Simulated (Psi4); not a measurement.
**A workflow on C2H4I2 (1,2-diiodoethane)**

Aim: a geometry optimisation (B3LYP-D3(BJ)/STO-3G), then the harmonic vibrations, then the vertical excitations (TD-B3LYP/STO-3G) of C2H4I2 (1,2-diiodoethane). 

Program for the calculation: Psi4 1.11.

## Step 1: The structure to begin with

The species is C2H4I2 (8 atoms), meant as a singlet with charge 0. As SMILES, `ICCI`. The coordinates come from a PBE0-D4/def2-TZVP relaxation. This is one conformer, not always the lowest. The run starts from this shape.

Bond lengths: I1–C2 2.154 Å, C2–C3 1.495 Å, C3–I4 2.154 Å, C2–H5 1.087 Å, C2–H6 1.087 Å, C3–H7 1.087 Å, C3–H8 1.087 Å. Some angles: I1–C2–C3 109.3°, C2–C3–I4 109.3°, I1–C2–H5 105.6°, I1–C2–H6 105.6°, C3–C2–H5 112.9°, C3–C2–H6 112.9°, C2–C3–H7 112.9°, C2–C3–H8 112.9°, I4–C3–H7 105.6°, I4–C3–H8 105.6°.

## Step 2: A geometry optimisation at B3LYP-D3(BJ)/STO-3G (run 1)

input.inp reads:

```
memory 1600 mb

molecule mol {
  0 1
  I
  C 1 R2
  C 2 R3 1 A3
  I 3 R4 2 A4 1 D4
  H 2 R5 3 A5 4 D5
  H 2 R6 5 A6 3 D6
  H 3 R7 2 A7 6 D7
  H 3 R8 7 A8 2 D8

  R2 = 2.154444
  R3 = 1.495477
  A3 = 109.27184
  R4 = 2.154435
  A4 = 109.27206
  D4 = -179.98244
  R5 = 1.086705
  A5 = 112.85972
  D5 = 62.81638
  R6 = 1.086697
  A6 = 110.08072
  D6 = 127.08439
  R7 = 1.086698
  A7 = 112.85912
  D7 = 54.41808
  R8 = 1.086708
  A8 = 110.08089
  D8 = -127.08372
}

set {
  basis STO-3G
  geom_maxiter 60
  scf_type pk
}

optimize('b3lyp-d3(bj)')
```

Command:

```sh
$ psi4 input.inp input.out -n 1
```

input.out:

```text
[...]
  Running in c1 symmetry.
[...]
  Nuclear repulsion =  674.281761738915407
[...]
  Multiplicity = 1
[...]
  Nalpha       = 61
  Nbeta        = 61
[...]
    Number of basis functions: 68
[...]
   @RKS iter   1: -13783.27722528169579   -2.82276e+00   5.04597e-03 DIIS/ADIIS
[...]
   @RKS iter   5: -13783.38659161402575   -9.09495e-12   1.20594e-09 DIIS
[...]
  @RKS Final Energy: -13783.38659161402575
   => Energetics <=
    Nuclear Repulsion Energy =            664.1015244686498136
    One-Electron Energy =              -20311.8148858868989919
    Two-Electron Energy =                6157.5888016967937801
    DFT Exchange-Correlation Energy =    -293.2465894224774843
    Empirical Dispersion Energy =          -0.0154424700919242
    VV10 Nonlocal Energy =                  0.0000000000000000
    Total Energy =                     -13783.3865916140239278
[...]
  -Total Gradient:
     Atom            X                  Y                   Z
    ------   -----------------  -----------------  -----------------
       1        0.000000106589    -0.000009858652     0.000005142160
       2       -0.000000401319     0.000050167392     0.000058478688
       3       -0.000000407788    -0.000050209394    -0.000058656761
       4        0.000000106508     0.000009868054    -0.000004825070
       5       -0.000049581967     0.000003595594    -0.000039014398
       6        0.000049876869     0.000003794992    -0.000038726517
       7        0.000049926784    -0.000003778563     0.000038660246
       8       -0.000049627625    -0.000003580645     0.000038944406
[...]
```

The script printed:

```text
Optimizer: Optimization complete!
```

Run time: 35 s. Hardware: 1 thread of INTEL XEON PLATINUM 8581C at 2.10GHz (Emerald Rapids), shared host; peak memory 0.44 GiB.

The path in brief:

| step | energy from the first frame kept (eV) | largest force (eV/Å) |
| --- | --- | --- |
| 0 | 0.0000 | 1.7919 |
| 1 | -0.0847 | 0.6386 |
| 2 | -0.1086 | 0.1262 |
| 3 | -0.1102 | 0.0266 |
| 4 | -0.1102 | 0.0040 |

After the run. Bond lengths: I1–C2 2.158 Å, C2–C3 1.552 Å, C3–I4 2.158 Å, C2–H5 1.102 Å, C2–H6 1.102 Å, C3–H7 1.102 Å, C3–H8 1.102 Å. Some angles: I1–C2–C3 111.4°, C2–C3–I4 111.4°, I1–C2–H5 108.0°, I1–C2–H6 108.0°, C3–C2–H5 110.5°, C3–C2–H6 110.5°, C2–C3–H7 110.5°, C2–C3–H8 110.5°, I4–C3–H7 108.0°, I4–C3–H8 108.0°.

## Step 3: The harmonic vibrations at B3LYP-D3(BJ)/STO-3G (run 2)

c2h4i2.in reads:

```
memory 1600 MB

molecule molecule1 {
  0 1
  I
  C 1 2.157697
  C 2 1.551864 1 111.42693
  I 3 2.157698 2 111.42692 1 -179.99943
  H 2 1.102097 3 110.45941 4 59.90987
  H 2 1.102097 5 108.31919 3 121.09927
  H 3 1.102097 2 110.45963 5 -179.99895
  H 3 1.102096 7 108.31919 2 -121.09903
}

set {
  basis STO-3G
  t 298.15
  scf_type pk
  rotational_symmetry_number 2
}

e_tot, wfn = frequencies("b3lyp-d3bj", return_wfn=True)
print_variables()
```

Command:

```sh
$ psi4 -n 1 c2h4i2.in c2h4i2.out
```

c2h4i2.out:

```text
[...]
  Running in c1 symmetry.
[...]
  Nuclear repulsion =  664.101457298534228
[...]
  Multiplicity = 1
[...]
  Nalpha       = 61
  Nbeta        = 61
[...]
    Number of basis functions: 68
[...]
   @RKS iter   1: -13783.28182020314125   -2.90993e+00   5.04054e-03 DIIS/ADIIS
[...]
   @RKS iter   7: -13783.38659058799567   -7.27596e-12   6.66062e-09 DIIS
[...]
  @RKS Final Energy: -13783.38659058799567
   => Energetics <=
    Nuclear Repulsion Energy =            664.1014591471487165
    One-Electron Energy =              -20311.8147567438245460
    Two-Electron Energy =                6157.5887384812640448
    DFT Exchange-Correlation Energy =    -293.2465890066285965
    Empirical Dispersion Energy =          -0.0154424659585273
    VV10 Nonlocal Energy =                  0.0000000000000000
    Total Energy =                     -13783.3865905879974889
[...]
  -Total Gradient:
     Atom            X                  Y                   Z
    ------   -----------------  -----------------  -----------------
       1        0.000002573765    -0.000009853642     0.000005115010
       2        0.000095062472     0.000050167836     0.000058384523
       3       -0.000666239888    -0.000050735259    -0.000057565496
       4       -0.000105522751     0.000009811807    -0.000005038367
       5       -0.000052987464     0.000015330496    -0.000037853861
       6        0.000046448314    -0.000007722678    -0.000039889380
       7        0.000390295099     0.000145033267     0.000330099039
       8        0.000290332243    -0.000152032084    -0.000253252571
[...]
  ==> Harmonic Vibrational Analysis <==
[...]
  Freq [cm^-1]                 92.3753             151.5584            165.3374
[...]
  Freq [cm^-1]                 631.5836            714.9900            771.8268
[...]
```

The script printed:

```text
Warning: used thermodynamics relations inappropriate for low-frequency modes: ['92.3753' '151.5584' '165.3374']
```

It took 4.8 min on 1 thread of INTEL XEON PLATINUM 8581C at 2.10GHz (Emerald Rapids), shared host; peak memory 0.43 GiB.

## Step 4: The excited states at TD-B3LYP/STO-3G (save jk yes) (run 3)

calc.inp reads:

```
memory 1600 mb

molecule mol {
  I     -1.456741     1.747173    -1.142920
  C      0.226647     0.584700    -0.456976
  C     -0.226613    -0.584428     0.457341
  I      1.456777    -1.746889     1.143301
  H      0.757608     0.198081    -1.341975
  H      0.907184     1.258631     0.088280
  H     -0.757591    -0.197814     1.342332
  H     -0.907135    -1.258365    -0.087925
}

set {
  basis STO-3G
  reference rks
  save_jk true
  scf_type pk
}

from psi4.driver.procrouting.response.scf_response import tdscf_excitations
E, wfn = energy('b3lyp', return_wfn=True)
states = tdscf_excitations(wfn, states=6, tda=False)
print_variables()
```

Command:

```sh
$ psi4 calc.inp calc.out -n 1
```

calc.out:

```text
[...]
  Running in c1 symmetry.
[...]
  Nuclear repulsion =  664.101510169661765
[...]
  Multiplicity = 1
[...]
  Nalpha       = 61
  Nbeta        = 61
[...]
    Number of basis functions: 68
[...]
   @RKS iter   1: -13783.26637776083408   -2.90993e+00   5.04054e-03 ADIIS/DIIS
[...]
   @RKS iter   6: -13783.37114914390440   -4.82760e-09   3.01106e-08 DIIS
[...]
  @RKS Final Energy: -13783.37114914390440
   => Energetics <=
    Nuclear Repulsion Energy =            664.1015101696617648
    One-Electron Energy =              -20311.8148629987153981
    Two-Electron Energy =                6157.5887929630307553
    DFT Exchange-Correlation Energy =    -293.2465892778795933
    Empirical Dispersion Energy =           0.0000000000000000
    VV10 Nonlocal Energy =                  0.0000000000000000
    Total Energy =                     -13783.3711491439044039
[...]
 Multipole Moments:
 ------------------------------------------------------------------------------------
     Multipole            Electronic (a.u.)      Nuclear  (a.u.)        Total (a.u.)
 ------------------------------------------------------------------------------------
 L = 1.  Multiply by 2.5417464519 to convert [e a0] to [Debye]
 Dipole X            :          0.0000090           -0.0000094           -0.0000004
 Dipole Y            :          0.0000509           -0.0000556           -0.0000047
 Dipole Z            :          0.0000718           -0.0000776           -0.0000058
 Magnitude           :                                                    0.0000075
[...]
                                    Excitation Energy         Total Energy        Oscillator Strength             Rotatory Strength
[...]
Excited State    1 (1 A):   0.21892 au   208.13 nm f = 0.0000
[...]
Excited State    3 (1 A):   0.22266 au   204.63 nm f = 0.0221
[...]
```

Run time: 14 s. Hardware: 1 thread of INTEL XEON PLATINUM 8581C at 2.10GHz (Emerald Rapids), shared host; peak memory 0.4 GiB.

The roots found:

| excited state | energy (eV) | strength | label |
| --- | --- | --- | --- |
| 1 | 5.957 | 0.0000 | A 1 |
| 2 | 6.021 | 0.0397 | A 1 |
| 3 | 6.059 | 0.0221 | A 1 |
| 4 | 6.106 | 0.0000 | A 1 |
| 5 | 7.277 | 0.0000 | A 1 |
| 6 | 7.294 | 0.0127 | A 1 |

## Step 5: What came out

| quantity | value |
| --- | --- |
| run 1, B3LYP-D3(BJ)/STO-3G: total energy at the end | -13783.38659 Eh |
| run 1, B3LYP-D3(BJ)/STO-3G: dipole moment | 0.00 D |
| run 1, B3LYP-D3(BJ)/STO-3G: HOMO energy | -4.80 eV |
| run 1, B3LYP-D3(BJ)/STO-3G: LUMO energy | 2.01 eV |
| run 1, B3LYP-D3(BJ)/STO-3G: HOMO–LUMO gap | 6.82 eV |
| run 1, B3LYP-D3(BJ)/STO-3G: dispersion energy | -40.54 kJ/mol |
| run 2, B3LYP-D3(BJ)/STO-3G: lowest harmonic wavenumber | 92 cm⁻¹ |
| run 2, B3LYP-D3(BJ)/STO-3G: highest harmonic wavenumber | 3480 cm⁻¹ |
| run 2, B3LYP-D3(BJ)/STO-3G: zero-point energy | 160.7 kJ/mol |
| run 2, B3LYP-D3(BJ)/STO-3G: ideal-gas entropy at 298.15 K (symmetry number 2 as used) | 80.6 cal/(mol K) |
| run 3, TD-B3LYP/STO-3G: ground-state or mean-field energy | -13783.37115 Eh |
| run 3, TD-B3LYP/STO-3G: dipole moment (B3LYP Kohn–Sham density) | 0.00 D |
| run 3, TD-B3LYP/STO-3G: HOMO energy (B3LYP Kohn–Sham orbitals) | -4.80 eV |
| run 3, TD-B3LYP/STO-3G: LUMO energy (B3LYP Kohn–Sham orbitals) | 2.01 eV |
| run 3, TD-B3LYP/STO-3G: HOMO–LUMO gap (B3LYP Kohn–Sham orbitals) | 6.82 eV |
| run 3, TD-B3LYP/STO-3G: lowest excitation energy | 5.96 eV |

What this shows: The optimisation (run 1, B3LYP-D3(BJ)/STO-3G) took 5 steps and changed the energy by -0.110 eV. Relativity is left out (run 1, B3LYP-D3(BJ)/STO-3G) although the molecule holds a heavy atom. All 18 modes (run 2, B3LYP-D3(BJ)/STO-3G) are real, so the shape is a minimum at this level. Relativity is left out (run 2, B3LYP-D3(BJ)/STO-3G) although the molecule holds a heavy atom. The brightest of the 6 transitions from the ground state lies at 6.02 eV (206 nm, f = 0.040); the lowest, at 5.96 eV, has f = 0.000. Excitation energies in a minimal basis are rough.
